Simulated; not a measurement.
# SnSe (GeS type): the structure under pressure

The task, for SnSe (GeS type): follow the structure under pressure.

Program: an electronic-structure code. Level of theory: DFT PBE, scalar-relativistic, plane waves, PAW. These are calculated values, not measurements.

## Step 1: The starting structure

It takes space group Pnma (No. 62, orthorhombic). The conventional cell has a = 11.447 Å, b = 4.152 Å, c = 4.386 Å, α = 90.00°, β = 90.00°, γ = 90.00°. Around Sn (site symmetry m) lie 3 Se at 2.72 to 2.81 Å. Se (site symmetry m) is surrounded by 3 Sn at 2.72 to 2.81 Å.

As a file:

```
Sn Se
1.0
    11.44730    0.00000    0.00000
     0.00000    4.15170    0.00000
     0.00000    0.00000    4.38650
Sn Se
4 4
Direct
  0.12140 0.25000 0.90950
  0.87860 0.75000 0.09050
  0.37860 0.75000 0.40950
  0.62140 0.25000 0.59050
  0.85750 0.25000 0.51760
  0.14250 0.75000 0.48240
  0.64250 0.75000 0.01760
  0.35750 0.25000 0.98240
```

## Step 2: Cell and atoms relaxed at 3 GPa

input.yaml reads:

```yaml
crystal:
  lattice:
    - [11.4473, 0.0, 0.0]
    - [0.0, 4.1517, 0.0]
    - [0.0, 0.0, 4.3865]
  atoms:
    - { symbol: Sn, position: [0.1214, 0.25, 0.9095] }
    - { symbol: Sn, position: [0.8786, 0.75, 0.0905] }
    - { symbol: Sn, position: [0.3786, 0.75, 0.4095] }
    - { symbol: Sn, position: [0.6214, 0.25, 0.5905] }
    - { symbol: Se, position: [0.8575, 0.25, 0.5176] }
    - { symbol: Se, position: [0.1425, 0.75, 0.4824] }
    - { symbol: Se, position: [0.6425, 0.75, 0.0176] }
    - { symbol: Se, position: [0.3575, 0.25, 0.9824] }
scf:
  occupations: { method: gaussian, width: 0.03 }
output:
  forces: true
  stress: true
  eigenvalues: true
  write_density: true
  write_potential: true
  elf: true
  volumetric_format: npy
hamiltonian:
  xc: pbe
basis:
  ecutwfc: 500
kpoints:
  mp_grid: { grid: [4, 12, 12] }
relax:
  f_tol: 0.002
  max_steps: 60
  cell: { stress_tol: 0.02, p_target: 3 }
```

Started as:

```sh
dft run input.yaml --threads 3 --pin off --max-ram 8192MiB --backend cpu --events-out ev --progress --plain --runs-dir out
```

The program printed:

```text
Warning: RAYON_NUM_THREADS=3 ignored (pool sized by the plan → 3); use --threads N
Engine: dft, x86_64-unknown-linux-gnu
Pseudopotentials: kind: paw
Pseudopotential: Sn, paw, valence charge 14, recommended cutoff 420 eV (normal), Sn.paw
Pseudopotential: Se, paw, valence charge 16, recommended cutoff 420 eV (normal), Se.paw
Functional definition: PBE
  parameter kappa = 0.804
  parameter beta = 0.06672455060314922
  exchange = pbe_x(kappa = kappa, mu = beta*pi^2/3)
  correlation = pbe_c(beta = beta)
Crystal: 8 atoms, lattice volume = 208.472 Å³
Basis set: ecut = 500 eV, 5261 PW (Γ), exchange–correlation on 180×64×64 points (8 copies of the dense FFT grid, shifted against one another)
Bands: 72, of which v1, the nominal top of the filled ones, is band 60 counted from 1 (59 counted from 0)
Symmetry: 8 space group operations
Space group: Pnma (ITA 62), of the structure as read, at distance tolerance 5.9e-5 Å
k-points: 147 of 576
Non-local potential: Sn, projectors of the file, l = 0: 2, l = 1: 2, l = 2: 2, l = 3: 2
Non-local potential: Se, projectors of the file, l = 0: 2, l = 1: 2, l = 2: 3, l = 3: 1
PAW form: soft (Blöchl's): semilocal exchange-correlation on the pseudo side does not see the compensation charge
PAW one-centre angular grid: Sn, 590 points (default); XC on 64 Gauss nodes
PAW one-centre angular grid: Se, 590 points (default); XC on 64 Gauss nodes
Initial density: superposition of atomic densities (neutral atoms: chi_scale 0, normalization atom), corrected by the library's trained network
Initial wavefunctions: pseudopotential atomic-orbital guess
Functional: x = pbe(κ = 0.804, μ = 0.2195149727645171), c = pbe(β = 0.06672455060314922)
SCF iter   1: F=—  HF=-45976.530949 eV  |F-HF|=—  |Δ(HF+E_count)|=         —  Δρ=1.40e-3  dr2=4.31e-3  ethr=1.77e-3  ⟨swp⟩=6.5  Hψ=39894  notcnv=0  defer=67
preconditioner: auto → Resta (q_TF=auto, 2.488 Å⁻¹)  ε∞=2.9  [insulator: Δε(μ)=0.484 eV  Ē_g=16.817 eV  σ=0.030 eV  W_gap=1.00  n_scr=56 (ndim 8)  ℏωp=23.0 eV  f_vac=0.001  D(μ)=0.00/eV (n_scr^D=0)  ε∞_Penn≈2.9]
SCF iter   2: F=—  HF=-45976.527945 eV  |F-HF|=—  |Δ(HF+E_count)|=   3.00e-3  Δρ=7.10e-4  dr2=9.16e-4  ethr=3.59e-6  ⟨swp⟩=2.0  Hψ=21556  notcnv=0  defer=712
SCF iter   3: F=—  HF=-45976.528254 eV  |F-HF|=—  |Δ(HF+E_count)|=   3.09e-4  Δρ=2.64e-4  dr2=9.11e-5  ethr=7.64e-7  ⟨swp⟩=2.0  Hψ=15622  notcnv=0  defer=712
SCF iter   4: F=—  HF=-45976.528323 eV  |F-HF|=—  |Δ(HF+E_count)|=   6.85e-5  Δρ=1.05e-4  dr2=1.59e-5  ethr=7.60e-8  ⟨swp⟩=2.0  Hψ=18509  notcnv=0  defer=712
SCF iter   5: F=—  HF=-45976.528331 eV  |F-HF|=—  |Δ(HF+E_count)|=   8.43e-6  Δρ=1.96e-5  dr2=7.67e-7  ethr=1.33e-8  ⟨swp⟩=2.0  Hψ=15569  notcnv=0  defer=712
SCF iter   6: F=-45976.528331 eV  HF=-45976.528331 eV  |F-HF|=5.77e-8  |Δ(HF+E_count)|=   3.03e-7  Δρ=7.74e-6  dr2=9.55e-8  ethr=8.33e-11  ⟨swp⟩=14.4  Hψ=100821  notcnv=0
SCF 1 converged in 6 iterations: F = -45976.528331 eV  dr2 = 9.55e-8
relax step   1: F+E_penalty+E_count = -45976.52833084 eV  Δ(F+E_penalty+E_count) = +0.000e0 eV  max|allowed force component| = 2.268e-1 eV/Å  Δτ_max = 0.0000 Å  P = +3.267 GPa  Ω = 208.472 Å³  (6 SCF iters, dr2 threshold 1.00e-7 eV, accepted)
[... from here on, the SCF cycles and remarks between the steps are left out ...]
relax step   2: F+E_penalty+E_count = -45976.36359596 eV  Δ(F+E_penalty+E_count) = +1.647e-1 eV  max|allowed force component| = 2.875e-1 eV/Å  Δτ_max = 0.1245 Å  P = +3.448 GPa  Ω = 201.622 Å³  energy of the carried Pulay correction = +2.345e-4 eV  (6 SCF iters, dr2 threshold 8.00e-7 eV, rejected (line search))
relax step   3: F+E_penalty+E_count = -45976.51506641 eV  Δ(F+E_penalty+E_count) = +1.326e-2 eV  max|allowed force component| = 3.346e-2 eV/Å  Δτ_max = 0.0434 Å  P = +3.040 GPa  Ω = 206.527 Å³  energy of the carried Pulay correction = +6.577e-5 eV  (10 SCF iters, accepted)
relax step   4: F+E_penalty+E_count = -45976.51236613 eV  Δ(F+E_penalty+E_count) = +2.700e-3 eV  max|allowed force component| = 9.313e-3 eV/Å  Δτ_max = 0.0103 Å  P = +3.002 GPa  Ω = 206.316 Å³  energy of the carried Pulay correction = +7.293e-5 eV  (6 SCF iters, dr2 threshold 2.52e-7 eV, accepted)
relax step   5: F+E_penalty+E_count = -45976.51082390 eV  Δ(F+E_penalty+E_count) = +1.542e-3 eV  max|allowed force component| = 5.710e-3 eV/Å  Δτ_max = 0.0054 Å  P = +3.014 GPa  Ω = 206.226 Å³  energy of the carried Pulay correction = +7.602e-5 eV  (6 SCF iters, dr2 threshold 5.42e-9 eV, accepted)
relax step   6: F+E_penalty+E_count = -45976.51289689 eV  Δ(F+E_penalty+E_count) = -2.073e-3 eV  max|allowed force component| = 8.530e-3 eV/Å  Δτ_max = 0.0181 Å  P = +2.934 GPa  Ω = 206.335 Å³  energy of the carried Pulay correction = +7.231e-5 eV  (7 SCF iters, dr2 threshold 2.23e-9 eV, accepted)
relax step   7: F+E_penalty+E_count = -45976.50639504 eV  Δ(F+E_penalty+E_count) = +6.502e-3 eV  max|allowed force component| = 7.056e-3 eV/Å  Δτ_max = 0.0046 Å  P = +3.058 GPa  Ω = 205.986 Å³  energy of the carried Pulay correction = +8.420e-5 eV  (6 SCF iters, dr2 threshold 2.01e-8 eV, accepted)
relax step   8: F+E_penalty+E_count = -45976.50962762 eV  Δ(F+E_penalty+E_count) = -3.233e-3 eV  max|allowed force component| = 2.967e-4 eV/Å  Δτ_max = 0.0032 Å  P = +3.001 GPa  Ω = 206.154 Å³  energy of the carried Pulay correction = +7.847e-5 eV  (6 SCF iters, dr2 threshold 1.18e-8 eV, accepted)
relax step   9: F+E_penalty+E_count = -45976.50956099 eV  Δ(F+E_penalty+E_count) = +6.663e-5 eV  max|allowed force component| = 2.928e-4 eV/Å  Δτ_max = 0.0000 Å  P = +3.001 GPa  Ω = 206.154 Å³  stress off target by 3.15e-3 GPa  SCF on the basis re-selected at this cell (its energy is not comparable with the rows above)  (8 SCF iters)
basis re-selected at this cell: Δ(F+E_penalty+E_count) = +6.663e-5 eV, ΔP = -0.001 GPa vs the last step (what re-selecting the basis moved, of the pressure what is left beyond the Pulay correction that the steps carried, after the strain that the cell walked since its last selection, with what the two solves' SCF thresholds leave and, on support functions, any second-order correction that the steps lacked; it is no measure of the basis error at this ecutwfc). This SCF's stress stands 3.15e-3 GPa from its target on what of the cell is left free (relax.cell.stress_tol is 2.00e-2 GPa) and its largest allowed force component is 2.93e-4 eV/Å (relax.f_tol is 2.00e-3 eV/Å): within both
SCF converged after 8 iterations
Free energy (F): -45976.509561 eV
Harris-Foulkes:  -45976.509561 eV  (|F-HF|=1.46e-11)
Internal energy: -45976.509561 eV  (E = F + TS)
E sigma→0 (E₀):  -45976.509561 eV
Fermi energy:    9.796564 eV
--- Per-component energies (eV) ---
  E_band       = -1822.860983
  E_kinetic    = 1218.717733
  E_local      = -12924.512765  (includes V_loc(G=0)·N_el)
  E_nonlocal   = -2513.750083
  E_hartree    = 6853.030081
  E_xc         = -1951.414532
  E_vxc        = -781.282309  (∫ρ·V_xc dr)
  E_paw        = -24179.887783  (= ΣΔE_a)
  E_vpaw       = -528.092889  (= ΣTr[D̂ρ^β])
  E_aug_tail   = -0.000830  (compensation charges beyond the density's cutoff)
  E_ewald      = -12478.691382
  E_smearing   = -0.000000  (= −TS)
  E_closure    = -0.000000  (closes the sum)
  Σ components = -45976.509561   (vs F -45976.509561, Δ=0.00e0)
--- Forces (eV/Å), atoms counted from 1 ---
  atom   1  Sn    -0.00017460     0.00000000    -0.00018339
  atom   2  Sn     0.00017460     0.00000000     0.00018339
  atom   3  Sn     0.00017460     0.00000000    -0.00018339
  atom   4  Sn    -0.00017460     0.00000000     0.00018339
  atom   5  Se    -0.00017758     0.00000000    -0.00029277
  atom   6  Se     0.00017758     0.00000000     0.00029277
  atom   7  Se     0.00017758     0.00000000    -0.00029277
  atom   8  Se    -0.00017758     0.00000000     0.00029277
  max |Σ_I F_I| component: 2.71e-20 eV/Å
--- Stress (GPa, compression-positive) ---
        3.003148       0.000000       0.000000
        0.000000       3.000061      -0.000000
        0.000000      -0.000000       2.999284
  P = ⅓ Tr σ = 3.0008 GPa (30.008 kbar)
--- Band table (eV; the first three rows and the last of 147) ---
  k-point 0: bands = ["-37.8840", "-37.8839", "-37.8839", "-37.8838", "-37.8823", "-37.8823", "-37.8822", "-37.8821", "-37.8689", "-37.8688", "-37.8688", "-37.8687", "-37.8662", "-37.8660", "-37.8660", "-37.8659", "-37.8619", "-37.8619", "-37.8617", "-37.8616", "-11.8606", "-11.8477", "-11.8453", "-11.8424", "-11.8394", "-11.8377", "-11.8358", "-11.8308", "-11.8280", "-11.8278", "-11.8260", "-11.8254", "-11.8128", "-11.8070", "-11.7967", "-11.7873", "-11.7865", "-11.7786", "-11.7684", "-11.7591", "-4.3835", "-3.9901", "-3.3475", "-2.7833", "2.3237", "3.5660", "3.8491", "4.5187", "4.6477", "6.0275", "6.0345", "6.2434", "6.5974", "6.6853", "7.1086", "7.6527", "7.8870", "8.1988", "8.8053", "8.9354", "10.0527", "12.5960", "12.7307", "12.7626", "12.9580", "13.0402", "13.9806", "14.0909", "14.1308", "14.4258", "14.8528", "15.3863"]
[... 3 lines left out ...]
--- Relaxed structure (8 steps of the walk, 7 accepted, 1 SCFs on fresh bases) ---
  F+E_penalty+E_count = -45976.50956099 eV   max|allowed force component| = 2.928e-4 eV/Å   (the final SCF, on the basis selected at the relaxed cell)
  cell:  # Å, volume = 206.1537 Å³
    - [11.419002566767853, 0.0, 0.0]
    - [0.0, 4.160898826320579, 0.0]
    - [0.0, 0.0, 4.338862509051344]
  atoms:
    - { symbol: Sn, position: [0.11755840513725846, 0.25, 0.9126305396325968] }
    - { symbol: Sn, position: [0.8824415948627412, 0.75, 0.08736946036740337] }
    - { symbol: Sn, position: [0.3824415948627415, 0.75, 0.4126305396325967] }
    - { symbol: Sn, position: [0.6175584051372583, 0.25, 0.5873694603674035] }
    - { symbol: Se, position: [0.85783547021438, 0.25, 0.521866294085361] }
    - { symbol: Se, position: [0.14216452978561983, 0.75, 0.47813370591463905] }
    - { symbol: Se, position: [0.6421645297856197, 0.75, 0.021866294085360883] }
    - { symbol: Se, position: [0.35783547021438017, 0.25, 0.9781337059146394] }
```

Wall time 5 min (3 threads of Intel Xeon 6975P-C (Granite Rapids), shared host); peak memory 2.1 GiB.

Relaxation path:

| step | E - E(step 1) (eV/cell) | largest force component (eV/Å) | pressure (GPa) | volume (Å³) |
| --- | --- | --- | --- | --- |
| 1 | 0.0000 | 0.2268 | 3.27 | 208.47 |
| 2 | 0.1647 | 0.2875 | 3.45 | 201.62 |
| 3 | 0.0133 | 0.0335 | 3.04 | 206.53 |
| 4 | 0.0160 | 0.0093 | 3.00 | 206.32 |
| 5 | 0.0175 | 0.0057 | 3.01 | 206.23 |
| 6 | 0.0154 | 0.0085 | 2.93 | 206.33 |
| 7 | 0.0219 | 0.0071 | 3.06 | 205.99 |
| 8 | 0.0187 | 0.0003 | 3.00 | 206.15 |
| 9 | 0.0188 | 0.0003 | 3.00 | 206.15 |

Step 1 is the start. Step 9 repeats the geometry before it on a plane-wave basis chosen anew for that cell, so its energy need not be comparable with the rows above. Step 2 was tried and not accepted.

«Before» is this run's own start.

|  | before | after | change |
| --- | --- | --- | --- |
| a (Å) | 11.447 | 11.419 | -0.2 % |
| b (Å) | 4.152 | 4.161 | +0.2 % |
| c (Å) | 4.386 | 4.339 | -1.1 % |
| volume (Å³/atom) | 26.06 | 25.77 | -1.1 % |
| shortest distance (Å) | 2.722 | 2.758 | +1.4 % |
| space group (0.01 Å) | Pnma | Pnma | same |

The run keeps the 8 symmetry operations of the start, so it could not have lowered the symmetry.

Density in a lattice plane of the grid's cell (edges 11.42 and 4.34 Å, at 0.250 of the third edge), which holds Sn and Se.

Ten even steps from ' ' (0.03 e/Å³) to '@' (26.59 e/Å³):
```
    ::==..      ..::                            
                                                
                            ::==..      ..::    
                            ..::        ##@@    
                                                
                                                
                                                
    ..::        ##@@                            
```
Columns run along the first of these edges and rows up along the second, over one cell in 24 and 8 even steps from the bottom left corner. Atoms in the plane (fractional): Sn at (0.12, 0.91), Sn at (0.62, 0.59), Se at (0.86, 0.52), Se at (0.36, 0.98).

ELF in the same plane.

Ten even steps from ' ' (0.00) to '@' (0.82):
```
====    ..--##@@####@@%%....::::::..  ::====::..
::==--::--::==%%@@@@%%--::==--::--::==%%@@@@%%--
....::::::..  ::====::..====    ..--##@@####@@%%
::    ..              ..**++..  ::--%%@@--::@@@@
..            ..::::..  --**====----**%%%%%%@@##
  ::----::..::**####**::  ::----::..::**####**::
--**====----**%%%%%%@@##..            ..::::..  
**++..  ::--%%@@--::@@@@::    ..              ..
```
Columns run along the first of these edges and rows up along the second, over one cell in 24 and 8 even steps from the bottom left corner. Atoms in the plane (fractional): Sn at (0.12, 0.91), Sn at (0.62, 0.59), Se at (0.86, 0.52), Se at (0.36, 0.98).

Both are smooth fields of the valence electrons: close to the nuclei they are not physical.

Outside the cores ELF peaks at 0.83 beside Se, off the lines to its neighbours, 0.8 Å from Se; 0.80 in the shell around Se, 0.8 Å from Se; 0.53 beside Sn, off the lines to its neighbours, 1.4 Å from Sn.

(Part 1 of 4 ends here.)
